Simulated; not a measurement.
# AlFH5NOSi: molecular dynamics, part 2 of 3

The plan is to follow the molecule's vibrations and see whether its bonds hold. The start is relaxed first. Runs: 166 steps of 0.25 fs at constant energy, with velocities drawn for 2000 K; 166 steps of 0.5 fs at constant energy, with velocities drawn for 3000 K; 166 steps of 0.5 fs at constant energy, with velocities drawn for 300 K.

RKS B3LYP/STO-3G. Earlier steps stand in the parts before.

## 5. More of the same log: dynamics from the start

Output, continued (excerpt; [...] marks lines left out):

```text
md step    83: t =    20.75 fs  T =   875.9 K  F+E_penalty+E_count = -20553.34586414 eV  E_kin = 0.905708 eV  conserved = -20552.44015586 eV  (27 SCF iters)
[...]
md step   104: t =    26.00 fs  T =   737.7 K  F+E_penalty+E_count = -20553.20452893 eV  E_kin = 0.762890 eV  conserved = -20552.44163867 eV  (29 SCF iters)
[...]
Atom 6 at     2.323730    -2.574949    -0.835761 Å, force     0.158633     0.800477    -0.365015 eV/Å
Atom 7 at     3.296063    -0.806045    -2.129342 Å, force     0.894921     0.053593    -1.107232 eV/Å
Atom 8 at     3.001123    -0.546135     0.141240 Å, force    -0.388451    -0.113303    -0.575821 eV/Å
Atom 9 at    -1.300664     1.218546    -0.228925 Å, force     0.390393    -0.087998    -0.819501 eV/Å
Dipole moment:    -0.200297    -0.112695    -0.147301 e Å
```

It took 5.6 min on 1 thread of Arm Neoverse V2, shared host; peak memory 0.1 GiB.

## 6. What the atoms did

The trajectory, every 12 steps (energies from step 0):

```tsv
time (fs)	T (K)	potential energy change (meV/atom)	total energy change (meV/atom)
0.0	2000	0.0	0.00
3.0	1468	55.1	0.14
6.0	761	128.6	0.46
9.0	1117	91.4	0.13
12.0	1174	85.6	0.19
15.0	1035	100.3	0.47
18.0	1489	52.9	0.16
21.0	966	107.2	0.33
24.0	683	136.7	0.46
27.0	871	117.0	0.25
30.0	575	147.8	0.44
33.0	624	142.8	0.45
36.0	975	106.3	0.32
39.0	954	108.6	0.48
41.5	1139	89.3	0.32
```

time (fs), T (K) and a bar:
```
      0.0       2000 ##############################
      1.8       1272 ###############
      3.5       1555 #####################
      5.5        936 ########
      7.2        687 ##
      9.0       1117 ###########
     10.8        729 ###
     12.8       1516 ####################
     14.5       1176 #############
     16.2       1050 ##########
     18.0       1489 ###################
     19.8        961 ########
     21.8       1223 ##############
     23.5        832 #####
     25.2        633 #
     27.0        871 ######
     28.8        575 
     30.8        892 #######
     32.5        732 ###
     34.2        643 #
     36.0        975 ########
     38.0       1047 ##########
     39.8       1122 ############
     41.5       1139 ############
```

## 7. Frames from the trajectory

Extended XYZ, with forces in eV/Å:

```xyz
10
time_fs=5.2 T=1041 dE=0.9949
Al   -0.108    0.126   -0.169    1.519   -1.541    1.080
N     0.042   -0.510    1.509   -3.486    3.010    1.238
H    -0.670   -0.125    2.369    2.802   -1.621   -3.412
H     0.602   -1.278    1.883    0.577   -0.683    0.307
O     1.046   -0.306   -1.383   -5.598    3.437   -0.219
Si    2.310   -1.172   -1.137    3.931   -2.645    3.014
H     1.929   -2.506   -0.607    0.451    0.288   -0.684
H     3.198   -1.185   -2.262    0.059   -0.298   -0.447
H     3.062   -0.578   -0.005    0.073   -0.359   -0.537
F    -1.373    1.095   -0.427   -0.329    0.414   -0.339
10
time_fs=10.5 T=787 dE=1.2592
Al   -0.091    0.116   -0.203    0.503   -1.316    2.140
N     0.009   -0.481    1.529    5.317   -4.695   -6.649
H    -0.521   -0.108    2.188   -4.636    3.223    5.495
H     0.384   -1.438    1.924   -0.677    2.324   -1.305
O     1.022   -0.346   -1.407   -4.919    2.909   -0.846
Si    2.326   -1.163   -1.131    4.208   -1.264    0.615
H     1.984   -2.446   -0.636    0.125   -1.252   -0.143
H     3.325   -1.159   -2.251   -1.016   -0.194    0.695
H     2.936   -0.537   -0.001    0.907    0.127    0.442
F    -1.375    1.107   -0.375    0.188    0.139   -0.444
10
time_fs=15.5 T=974 dE=1.0661
Al   -0.072    0.097   -0.215   -2.257    0.500    3.009
N     0.001   -0.469    1.495   -2.827    5.499    1.147
H    -0.674    0.109    2.328    2.780   -2.660   -3.718
H     0.153   -1.391    1.826    0.486   -2.638    1.056
O     0.930   -0.342   -1.444    1.026   -0.418   -1.360
Si    2.374   -1.166   -1.115   -1.451   -0.525    2.778
H     2.085   -2.583   -0.727    0.272    0.934   -0.315
H     3.281   -1.178   -2.159    0.962    0.132   -1.556
H     2.992   -0.500    0.051    0.046   -0.443   -0.525
F    -1.375    1.121   -0.331    0.965   -0.382   -0.517
10
time_fs=20.8 T=876 dE=1.1673
Al   -0.072    0.080   -0.201   -2.580    1.459    1.402
N    -0.024   -0.422    1.460    5.053   -6.797   -4.211
H    -0.555    0.032    2.058   -4.866    4.162    5.407
H    -0.034   -1.464    1.774    0.343    2.051   -0.650
O     0.845   -0.341   -1.502    3.587   -1.777   -0.695
Si    2.417   -1.174   -1.081   -1.359    1.226   -2.597
H     2.240   -2.580   -0.874   -0.288   -0.362    0.481
H     3.335   -1.164   -2.285   -0.997    0.385    1.147
H     3.088   -0.544    0.022    0.130    0.051    0.308
F    -1.362    1.130   -0.292    0.978   -0.398   -0.592
10
time_fs=26.0 T=738 dE=1.3087
Al   -0.096    0.078   -0.176   -0.678    1.171   -3.161
N    -0.019   -0.414    1.416   -2.200    0.627    5.875
H    -0.749    0.200    2.116    2.683   -2.411   -2.639
H    -0.172   -1.413    1.693    0.282    0.117    0.217
O     0.816   -0.368   -1.569    2.805   -1.344    1.664
Si    2.446   -1.172   -1.065   -2.933    0.923   -0.991
H     2.335   -2.616   -0.919   -0.280    0.211    0.415
H     3.228   -1.056   -2.236    0.595    0.328   -0.670
H     3.202   -0.595    0.038   -0.346   -0.017   -0.009
F    -1.337    1.134   -0.261    0.073    0.394   -0.700
10
time_fs=31.0 T=959 dE=1.0766
Al   -0.124    0.084   -0.178    1.887   -0.908   -3.594
N    -0.025   -0.414    1.440    1.800   -1.277    0.537
H    -0.707    0.131    1.929   -1.592    1.108    1.671
H    -0.220   -1.388    1.681    0.151   -0.973    0.471
O     0.831   -0.415   -1.609    1.428   -0.565    3.097
Si    2.449   -1.161   -1.061   -2.009    0.797   -1.484
H     2.359   -2.621   -0.867   -0.117    0.620   -0.083
H     3.210   -0.881   -2.272    0.169   -0.303    0.318
H     3.236   -0.638    0.063   -0.587    0.087   -0.199
F    -1.312    1.144   -0.241   -1.131    1.414   -0.734
10
time_fs=36.2 T=1026 dE=1.0100
Al   -0.138    0.083   -0.212    2.148   -2.073   -1.476
N    -0.013   -0.431    1.488   -1.965   -1.429    2.030
H    -0.834    0.149    1.995    1.770   -1.626   -0.896
H    -0.240   -1.507    1.758    0.567    2.801   -0.758
O     0.869   -0.472   -1.603   -0.066    0.332    2.858
Si    2.433   -1.141   -1.071   -1.000    1.609   -2.051
H     2.348   -2.535   -0.822   -0.083   -0.888   -0.195
H     3.248   -0.772   -2.258   -0.195   -0.684    0.769
H     3.145   -0.647    0.069   -0.092    0.543    0.467
F    -1.299    1.172   -0.230   -1.084    1.414   -0.747
10
time_fs=41.5 T=1139 dE=0.8934
Al   -0.131    0.063   -0.258    0.532   -1.061    1.651
N    -0.008   -0.459    1.547   -0.829    5.805   -1.964
H    -0.867    0.007    2.050    1.465   -0.440   -0.890
H    -0.179   -1.387    1.764   -0.419   -5.016    0.766
O     0.906   -0.524   -1.552   -1.851    1.230    1.163
Si    2.408   -1.110   -1.094    0.047   -1.171    2.140
H     2.324   -2.575   -0.836    0.159    0.800   -0.365
H     3.296   -0.806   -2.129    0.895    0.054   -1.107
H     3.001   -0.546    0.141   -0.389   -0.113   -0.576
F    -1.301    1.218   -0.229    0.390   -0.088   -0.820
```

On run 1: The temperature starts at 2000 K and averages 877 K in the second half, where it ranges from 449 to 1269 K; a mean near half the start is what vibrations about a minimum give, since they share energy equally between motion and strain. The total energy strays from its start by at most 0.65 meV/atom, 0.6 % of the mean kinetic energy, which is good for a step of 0.25 fs. The bonding pattern survives the run.

## 8. Run 2

166 steps of 0.5 fs at constant energy, with velocities drawn for 3000 K, starting from the last frame of an earlier run, with new velocities.

input.yaml

```yaml
crystal:
  periodic: [false, false, false]
  atoms:
    - { symbol: Al, position_ang: [-0.13122, 0.063175, -0.258435] }
    - { symbol: "N", position_ang: [-0.007724, -0.458459, 1.546947] }
    - { symbol: H, position_ang: [-0.867162, 0.006608, 2.049818] }
    - { symbol: H, position_ang: [-0.179062, -1.386849, 1.763706] }
    - { symbol: O, position_ang: [0.906133, -0.523857, -1.552247] }
    - { symbol: Si, position_ang: [2.407798, -1.110203, -1.093784] }
    - { symbol: H, position_ang: [2.32373, -2.574949, -0.835761] }
    - { symbol: H, position_ang: [3.296063, -0.806045, -2.129342] }
    - { symbol: H, position_ang: [3.001123, -0.546135, 0.14124] }
    - { symbol: F, position_ang: [-1.300664, 1.218546, -0.228925] }
basis:
  gaussian: { orbitals: STO-3G }
hamiltonian:
  xc: b3lyp
md:
  timestep: 0.5
  n_steps: 166
  ensemble: nve
  temperature: 3000.0
  initial_velocities: maxwell_boltzmann
  seed: 134345
```

Launch:

```sh
$ dft run input.yaml --threads 1 --pin off --max-ram 2048MiB --backend cpu --events-out ev --progress --plain --runs-dir out
```

What it wrote (excerpt; [...] marks lines left out):

```text
Warning: RAYON_NUM_THREADS=1 ignored (pool sized by the plan → 1); use --threads N
[...]
[... 1 set-up line as earlier in the session ...]
[...]
522 factors; integrals over basis functions are off by at most 1.4e-5 eV
[...]
mean field -20553.61980130 eV, -755.3315959540 hartree, gradient 1.7e-5 eV, S^2 0.000000; 0 other end points of the search recorded, 0 dependent functions left out
[...]
reference -20553.61999238 eV, -755.3316029760 hartree; 28, 28 occupied and 10, 10 virtual orbitals, 522 factors
[...]
md step    80: t =    40.00 fs  T =  2811.1 K  F+E_penalty+E_count = -20553.42863601 eV  E_kin = 2.906864 eV  conserved = -20550.52177200 eV  (28 SCF iters)
md step    81: t =    40.50 fs  T =  2585.3 K  F+E_penalty+E_count = -20553.19134497 eV  E_kin = 2.673372 eV  conserved = -20550.51797339 eV  (28 SCF iters)
md step    82: t =    41.00 fs  T =  2311.6 K  F+E_penalty+E_count = -20552.90404180 eV  E_kin = 2.390414 eV  conserved = -20550.51362758 eV  (27 SCF iters)
```

## 9. More of the same log: dynamics from the last frame of an earlier run

Output, continued (excerpt; [...] marks lines left out):

```text
md step    83: t =    41.50 fs  T =  2056.3 K  F+E_penalty+E_count = -20552.63582966 eV  E_kin = 2.126370 eV  conserved = -20550.50945970 eV  (28 SCF iters)
[...]
md step   104: t =    52.00 fs  T =  2140.3 K  F+E_penalty+E_count = -20552.72714944 eV  E_kin = 2.213280 eV  conserved = -20550.51386957 eV  (27 SCF iters)
[...]
Atom 6 at     2.598207     0.536201    -2.355886 Å, force    -0.280571    -1.622436     1.975538 eV/Å
Atom 7 at     2.785837    -0.180762     0.181961 Å, force     0.116910    -0.398951    -2.157422 eV/Å
Atom 8 at     2.851081    -1.726849    -1.710409 Å, force     1.783182    -2.443584    -0.869405 eV/Å
Atom 9 at    -0.415086     1.490795    -0.506853 Å, force    -0.419782    -1.214428     0.999948 eV/Å
Dipole moment:    -0.486668    -0.101654     0.195317 e Å
```

It took 5.6 min on 1 thread of Arm Neoverse V2, shared host; peak memory 0.099 GiB.

## 10. The trajectory

The trajectory, every 7 steps (energies from step 0):

```tsv
time (fs)	T (K)	potential energy change (meV/atom)	total energy change (meV/atom)
0.0	3000	0.0	0.00
3.5	2030	101.1	0.79
7.0	2590	42.2	-0.17
10.5	2255	77.4	0.41
14.0	2656	35.6	0.11
17.5	2381	64.2	0.27
21.0	2385	63.5	-0.06
24.5	2065	97.2	0.53
28.0	2485	53.5	0.28
31.5	2161	87.3	0.50
35.0	2539	47.3	-0.35
38.5	2729	27.5	-0.55
42.0	1881	116.8	1.08
45.5	2310	71.2	-0.14
49.0	1972	106.4	0.12
52.5	2396	62.4	-0.03
56.0	2154	88.7	1.21
59.5	2313	71.6	0.56
63.0	2191	83.7	0.03
66.5	2650	35.1	-1.04
70.0	1753	129.4	0.48
73.5	2046	99.0	0.37
77.0	1959	108.3	0.63
80.5	2260	76.7	0.22
83.0	2408	61.4	0.12
```

time (fs), T (K) and a bar:
```
      0.0       3000 ##############################
      3.5       2030 #########
      7.0       2590 #####################
     11.0       2374 ################
     14.5       2585 #####################
     18.0       2365 ################
     21.5       2172 ############
     25.5       2609 #####################
     29.0       2390 #################
     32.5       2265 ##############
     36.0       2240 #############
     39.5       2931 ############################
     43.5       2045 #########
     47.0       2122 ###########
     50.5       1633 
     54.0       2685 #######################
     57.5       2570 #####################
     61.5       2239 #############
     65.0       2189 ############
     68.5       1783 ###
     72.0       2159 ############
     76.0       2014 ########
     79.5       2290 ##############
     83.0       2408 #################
```

## 11. Frames from the trajectory

Positions (Å) and forces (eV/Å):

```xyz
10
time_fs=10.5 T=2255 dE=0.7744
Al   -0.045   -0.006   -0.260   -3.652    2.354    3.378
N    -0.132   -0.549    1.432   -0.900    3.484    0.237
H    -0.500    0.152    2.199    0.602   -1.230   -2.175
H     0.017   -1.377    1.966    0.828   -2.312    0.570
O     0.818   -0.610   -1.532   -0.477   -0.039   -1.861
Si    2.348   -1.016   -1.083    3.043    5.688    0.362
H     2.298   -1.983   -0.216   -0.060   -4.163    3.157
H     3.316   -1.333   -2.079   -0.056   -0.087   -0.782
H     3.013    0.175   -0.169   -1.199   -2.113   -1.990
F    -1.198    1.266   -0.214    1.869   -1.583   -0.896
10
time_fs=21.0 T=2385 dE=0.6350
Al   -0.067   -0.005   -0.179    0.814   -0.325   -4.303
N    -0.226   -0.641    1.329    1.350   -2.318    4.340
H    -0.361    0.187    2.011    0.444   -2.048    0.037
H     0.442   -1.458    1.677   -1.728    2.421    0.086
O     0.691   -0.685   -1.585    1.102    0.006    1.659
Si    2.359   -0.928   -1.025   -1.166    2.251   -2.603
H     2.427   -1.591    0.259    0.436    0.016    0.162
H     2.851   -1.799   -2.134    0.409    0.692    1.054
H     2.921    0.589   -1.013   -0.301   -2.955    0.203
F    -1.015    1.251   -0.246   -1.360    2.260   -0.634
10
time_fs=31.0 T=2148 dE=0.8859
Al   -0.082   -0.015   -0.198   -0.184   -1.111    1.108
N    -0.293   -0.821    1.401    4.454   -1.605    1.882
H    -0.270   -0.182    2.262   -0.769    0.342   -0.810
H     0.757   -1.298    1.675   -3.442    0.859   -1.307
O     0.634   -0.758   -1.563    1.685    0.309    1.127
Si    2.318   -0.830   -1.022    0.810   -4.672    0.917
H     2.857   -1.002    0.535   -1.575    0.466   -2.958
H     2.868   -2.064   -1.770   -0.817    1.300    1.256
H     3.140    0.110   -1.584    0.925    2.243   -0.713
F    -0.892    1.334   -0.311   -1.087    1.869   -0.503
10
time_fs=41.5 T=2056 dE=0.9840
Al   -0.115   -0.057   -0.185   -2.082    1.477    2.849
N    -0.286   -1.014    1.486    3.340   -1.393   -3.737
H    -0.557   -0.395    2.275    0.739    0.395    0.986
H     0.773   -1.548    1.672   -3.965    2.425    0.123
O     0.670   -0.820   -1.473   -0.349    0.185   -0.334
Si    2.300   -0.777   -1.078   -0.456   -2.523    5.555
H     2.595   -0.110    0.372   -0.499   -1.123   -2.564
H     2.783   -2.188   -0.956   -0.084    1.057   -0.263
H     3.002   -0.063   -1.934    2.342    2.148   -2.941
F    -0.815    1.503   -0.403    1.013   -2.647    0.326
10
time_fs=52.0 T=2140 dE=0.8927
Al   -0.213   -0.056   -0.080    1.647    0.115   -1.907
N    -0.280   -1.123    1.382    2.266   -0.636    2.525
H    -0.591   -0.557    2.215   -0.630    0.152    0.136
H     0.627   -1.640    1.933   -2.685    1.744   -2.971
O     0.679   -0.869   -1.387   -2.373    0.463    0.787
Si    2.321   -0.739   -1.111   -0.878    1.153   -2.977
H     2.364    0.384   -0.322    1.246    1.774    1.804
H     2.796   -1.861   -0.423    1.138   -1.110    0.386
H     2.927   -0.250   -2.414    0.004   -1.152    1.236
F    -0.693    1.545   -0.476    0.266   -2.502    0.982
10
time_fs=62.0 T=2248 dE=0.7784
Al   -0.266   -0.050   -0.024    1.323   -0.220   -1.902
N    -0.328   -1.121    1.296    0.819   -1.090    2.660
H    -0.815   -0.915    2.237    1.201   -0.662   -1.122
H     0.612   -1.707    1.409   -2.700    1.270    0.289
O     0.590   -0.884   -1.267    2.294    0.292    0.070
Si    2.333   -0.660   -1.139    0.327   -2.011   -4.175
H     2.800    0.632   -0.811   -0.077    1.266   -0.054
H     3.116   -1.415   -0.221   -0.321   -0.798    0.884
H     3.118   -1.151   -2.555   -2.129    1.327    2.942
F    -0.562    1.466   -0.501   -0.737    0.627    0.408
10
time_fs=72.5 T=2169 dE=0.8578
Al   -0.274   -0.064   -0.024   -0.114   -0.973    0.795
N    -0.424   -1.118    1.298   -0.613   -1.413    2.844
H    -0.814   -1.447    2.257    0.173    1.518   -1.929
H     0.295   -1.831    1.093    0.263   -0.671   -0.070
O     0.625   -0.882   -1.144    2.433   -0.042   -1.270
Si    2.330   -0.592   -1.193    0.314   -1.861   -1.081
H     2.995    0.779   -1.679   -1.327   -2.151    0.857
H     2.882   -1.004    0.175   -0.280    0.753   -1.415
H     2.671   -1.770   -2.183    0.165    2.102    1.386
F    -0.463    1.420   -0.505   -1.014    2.739   -0.117
10
time_fs=83.0 T=2408 dE=0.6135
Al   -0.275   -0.105   -0.010    0.564    1.125   -0.900
N    -0.481   -1.187    1.356   -1.999    2.172    1.871
H    -1.275   -1.334    2.065    0.814    1.005   -0.894
H    -0.337   -2.113    1.034    0.896   -2.938   -1.021
O     0.764   -0.883   -1.084   -4.031   -0.683    0.288
Si    2.298   -0.582   -1.252    2.556    5.000    0.708
H     2.598    0.536   -2.356   -0.281   -1.622    1.976
H     2.786   -0.181    0.182    0.117   -0.399   -2.157
H     2.851   -1.727   -1.710    1.783   -2.444   -0.869
F    -0.415    1.491   -0.507   -0.420   -1.214    1.000
```

On run 2: The temperature starts at 3000 K and averages 2166 K in the second half, where it ranges from 1633 to 2708 K. The total energy strays from its start by at most 1.46 meV/atom, 0.6 % of the mean kinetic energy, which is good for a step of 0.5 fs. The bonds all hold.

(Part 2 of 3 ends here.)
